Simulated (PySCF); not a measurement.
# C2HAlCl2 (AlCl2(CCH)): HF/def2-TZVP (density fitting with cc-pvdz-jkfit)

Aim: the vertical ionisation energy of C2HAlCl2 (AlCl2(CCH)) at HF/def2-TZVP (density fitting with cc-pvdz-jkfit), from 2 runs. The job is set up through a Python script.

The calculation is run with PySCF 2.14.0.

2 further runs of the same task are left out: 2 set aside as unsound or not needed.

### 1 The structure to begin with

C2HAlCl2: 6 atoms, total charge 0, spin state singlet. SMILES: `C#[C][Al]([Cl])[Cl]`. The shape comes from GFN2-xTB, which is rough for such elements, and wasn't checked as a minimum.

Bond lengths: Al1–Cl2 2.026 Å, Al1–Cl3 2.027 Å, Al1–C4 1.938 Å, C4–C5 1.209 Å, C5–H6 1.055 Å. Angles: Cl2–Al1–Cl3 122.0°, Cl2–Al1–C4 119.0°, Cl3–Al1–C4 118.9°, Al1–C4–C5 179.9°, C4–C5–H6 179.9°.

### 2 A single-point energy at HF/def2-TZVP (density fitting with cc-pvdz-jkfit)

calc.py reads:

```python
from pyscf import gto, scf

system = gto.M(
    atom='''
Al     0.607070     1.058280     0.009680
Cl     2.632720     1.030540     0.052430
Cl    -0.444300     2.791600    -0.020450
C     -0.356700    -0.622610    -0.003850
C     -0.957480    -1.671150    -0.013890
H     -1.481300    -2.586660    -0.023920
''',
    spin=0,
    verbose=4,
    charge=0,
    basis='def2-tzvp',
    max_memory=1860,
)

mf = scf.RHF(system)
mf = mf.density_fit(auxbasis='cc-pvdz-jkfit')
mf.conv_tol = 1e-10
mf.kernel()
if not mf.converged:
    mf = mf.newton().run(mf.mo_coeff, mf.mo_occ)

e_tot = mf.e_tot
print('E(%s) = %.9f' % ('HF', e_tot))
```

Started as:

```sh
$ OMP_NUM_THREADS=1 python calc.py
```

Log:

```text
PySCF version 2.14.0

[INPUT] num. atoms = 6
[INPUT] num. electrons = 60
[INPUT] charge = 0
[INPUT] spin (= nelec alpha-beta = 2S) = 0
[INPUT] symmetry False subgroup None
[INPUT] Mole.unit = angstrom
[INPUT] Symbol           X                Y                Z      unit          X                Y                Z       unit  Magmom
[INPUT]  1 Al     0.607070000000   1.058280000000   0.009680000000 AA    1.147196038440   1.999859363105   0.018292548886 Bohr   0.0
[INPUT]  2 Cl     2.632720000000   1.030540000000   0.052430000000 AA    4.975119762665   1.947438360409   0.099078340711 Bohr   0.0
[INPUT]  3 Cl    -0.444300000000   2.791600000000  -0.020450000000 AA   -0.839605317144   5.275359449336  -0.038644899247 Bohr   0.0
[INPUT]  4 C     -0.356700000000  -0.622610000000  -0.003850000000 AA   -0.674065308632  -1.176562382415  -0.007275445580 Bohr   0.0
[INPUT]  5 C     -0.957480000000  -1.671150000000  -0.013890000000 AA   -1.809374969749  -3.158015813067  -0.026248295870 Bohr   0.0
[INPUT]  6 H     -1.481300000000  -2.586660000000  -0.023920000000 AA   -2.799251308318  -4.888078977367  -0.045202248900 Bohr   0.0

nuclear repulsion = 273.673724732508
number of shells = 65
number of NR pGTOs = 289
number of NR cGTOs = 179
basis = def2-tzvp
ecp = {}

******** <class 'pyscf.df.df_jk.DFRHF'> ********
method = DFRHF
initial guess = minao
damping factor = 0
level_shift factor = 0
DIIS = <class 'pyscf.scf.diis.CDIIS'>
diis_start_cycle = 1
diis_space = 8
diis_damp = 0
SCF conv_tol = 1e-10
SCF conv_tol_grad = None
SCF max_cycles = 50
direct_scf = False
Set gradient conv threshold to 1e-05
Initial guess from minao.
******** <class 'pyscf.df.df.DF'> ********
auxbasis = cc-pvdz-jkfit
init E= -1237.9538814515
  HOMO = -0.31487336918351  LUMO = 0.0114402237171797  gap/eV = 8.87945
cycle= 1 E= -1237.34400767321  delta_E= 0.61  |g|= 0.402  |ddm|= 2.81
  HOMO = -0.423012375297706  LUMO = 0.0307544719410622  gap/eV = 12.34762
cycle= 2 E= -1237.39718078697  delta_E= -0.0532  |g|= 0.162  |ddm|= 0.756
  HOMO = -0.412397016772538  LUMO = 0.0563181157341788  gap/eV = 12.75439
cycle= 3 E= -1237.40393140821  delta_E= -0.00675  |g|= 0.0426  |ddm|= 0.279
  HOMO = -0.409402034035188  LUMO = 0.0558368687404425  gap/eV = 12.65980
cycle= 4 E= -1237.40465625217  delta_E= -0.000725  |g|= 0.00926  |ddm|= 0.094
  HOMO = -0.409922195794286  LUMO = 0.0558690659700574  gap/eV = 12.67483
cycle= 5 E= -1237.40468848311  delta_E= -3.22e-05  |g|= 0.00526  |ddm|= 0.015
  HOMO = -0.409945345118665  LUMO = 0.0555134390801193  gap/eV = 12.66578
cycle= 6 E= -1237.40469732818  delta_E= -8.85e-06  |g|= 0.00124  |ddm|= 0.00548
  HOMO = -0.409834610800869  LUMO = 0.0555573323529508  gap/eV = 12.66396
cycle= 7 E= -1237.40469911662  delta_E= -1.79e-06  |g|= 0.000584  |ddm|= 0.00242
  HOMO = -0.409894538043283  LUMO = 0.0555740415130224  gap/eV = 12.66605
cycle= 8 E= -1237.40469970632  delta_E= -5.9e-07  |g|= 0.000287  |ddm|= 0.00132
  HOMO = -0.409858162649575  LUMO = 0.0555936852004386  gap/eV = 12.66559
cycle= 9 E= -1237.40469986501  delta_E= -1.59e-07  |g|= 0.000121  |ddm|= 0.00067
  HOMO = -0.409883817346552  LUMO = 0.0555975561907189  gap/eV = 12.66639
cycle= 10 E= -1237.40469989453  delta_E= -2.95e-08  |g|= 2.74e-05  |ddm|= 0.000399
  HOMO = -0.409884252953623  LUMO = 0.0555979680663334  gap/eV = 12.66642
cycle= 11 E= -1237.40469989542  delta_E= -8.91e-10  |g|= 5.93e-06  |ddm|= 8.54e-05
  HOMO = -0.409885593194255  LUMO = 0.055598013682026  gap/eV = 12.66645
cycle= 12 E= -1237.40469989544  delta_E= -2.25e-11  |g|= 1.67e-06  |ddm|= 2.04e-05
  HOMO = -0.409885261943636  LUMO = 0.0555980011353121  gap/eV = 12.66644
Extra cycle  E= -1237.40469989544  delta_E= 2.27e-13  |g|= 7.27e-07  |ddm|= 3.99e-06
converged SCF energy = -1237.40469989544
E(HF) = -1237.404699895
```

Run time: 4.8 s. Hardware: 1 thread of Arm Neoverse V1, shared host; peak memory 0.23 GiB.

### 3 The doublet cation, same level

start.xyz reads:

```xyz
6
C2HAlCl2
Al     0.607070     1.058280     0.009680
Cl     2.632720     1.030540     0.052430
Cl    -0.444300     2.791600    -0.020450
C     -0.356700    -0.622610    -0.003850
C     -0.957480    -1.671150    -0.013890
H     -1.481300    -2.586660    -0.023920
```

calc.py reads:

```python
from pyscf import gto

molecule = gto.Mole()
molecule.atom = 'start.xyz'
molecule.max_memory = 1860
molecule.basis = 'def2-tzvp'
molecule.verbose = 3
molecule.spin = 1
molecule.charge = 1
molecule.build()

myscf = molecule.UHF()
myscf = myscf.density_fit(auxbasis='cc-pvdz-jkfit')
myscf.conv_tol = 1e-10
myscf.kernel()
if not myscf.converged:
    myscf = myscf.newton().run(myscf.mo_coeff, myscf.mo_occ)

e_tot = myscf.e_tot
print('Final energy', e_tot)
```

Started as:

```sh
$ OMP_NUM_THREADS=1 python calc.py
```

Log:

```text
converged SCF energy = -1237.05665020571  <S^2> = 0.7569144  2S+1 = 2.0069025
Final energy -1237.0566502057072
```

Wall time 13 s (1 thread of Arm Neoverse V1, shared host); peak memory 0.29 GiB.

### 4 Outcome

At HF/def2-TZVP (density fitting with cc-pvdz-jkfit):

| quantity | value |
| --- | --- |
| singlet C2HAlCl2: total energy | -1237.40470 Eh |
| singlet C2HAlCl2: dipole moment | 1.27 D |
| singlet C2HAlCl2: HOMO energy | -11.15 eV |
| singlet C2HAlCl2: LUMO energy | 1.51 eV |
| singlet C2HAlCl2: HOMO–LUMO gap | 12.67 eV |
| doublet cation: total energy | -1237.05665 Eh |
| doublet cation: HOMO energy (highest over α and β) | -16.90 eV |
| doublet cation: LUMO energy (lowest over α and β) | -8.01 eV |
| doublet cation: ⟨S²⟩ | 0.757 |
| vertical ionisation energy (to the doublet cation) | 9.471 eV |

Removing an electron at fixed nuclei costs 9.47 eV (218 kcal/mol). The negative HOMO energy of the first species, 11.15 eV, lies 1.68 eV above that difference. Mulliken charges (singlet C2HAlCl2) run from -0.43 on C4 to +0.87 on Al1; they depend strongly on the basis. Mulliken charges (doublet cation) run from -0.14 on Cl3 to +0.85 on Al1.
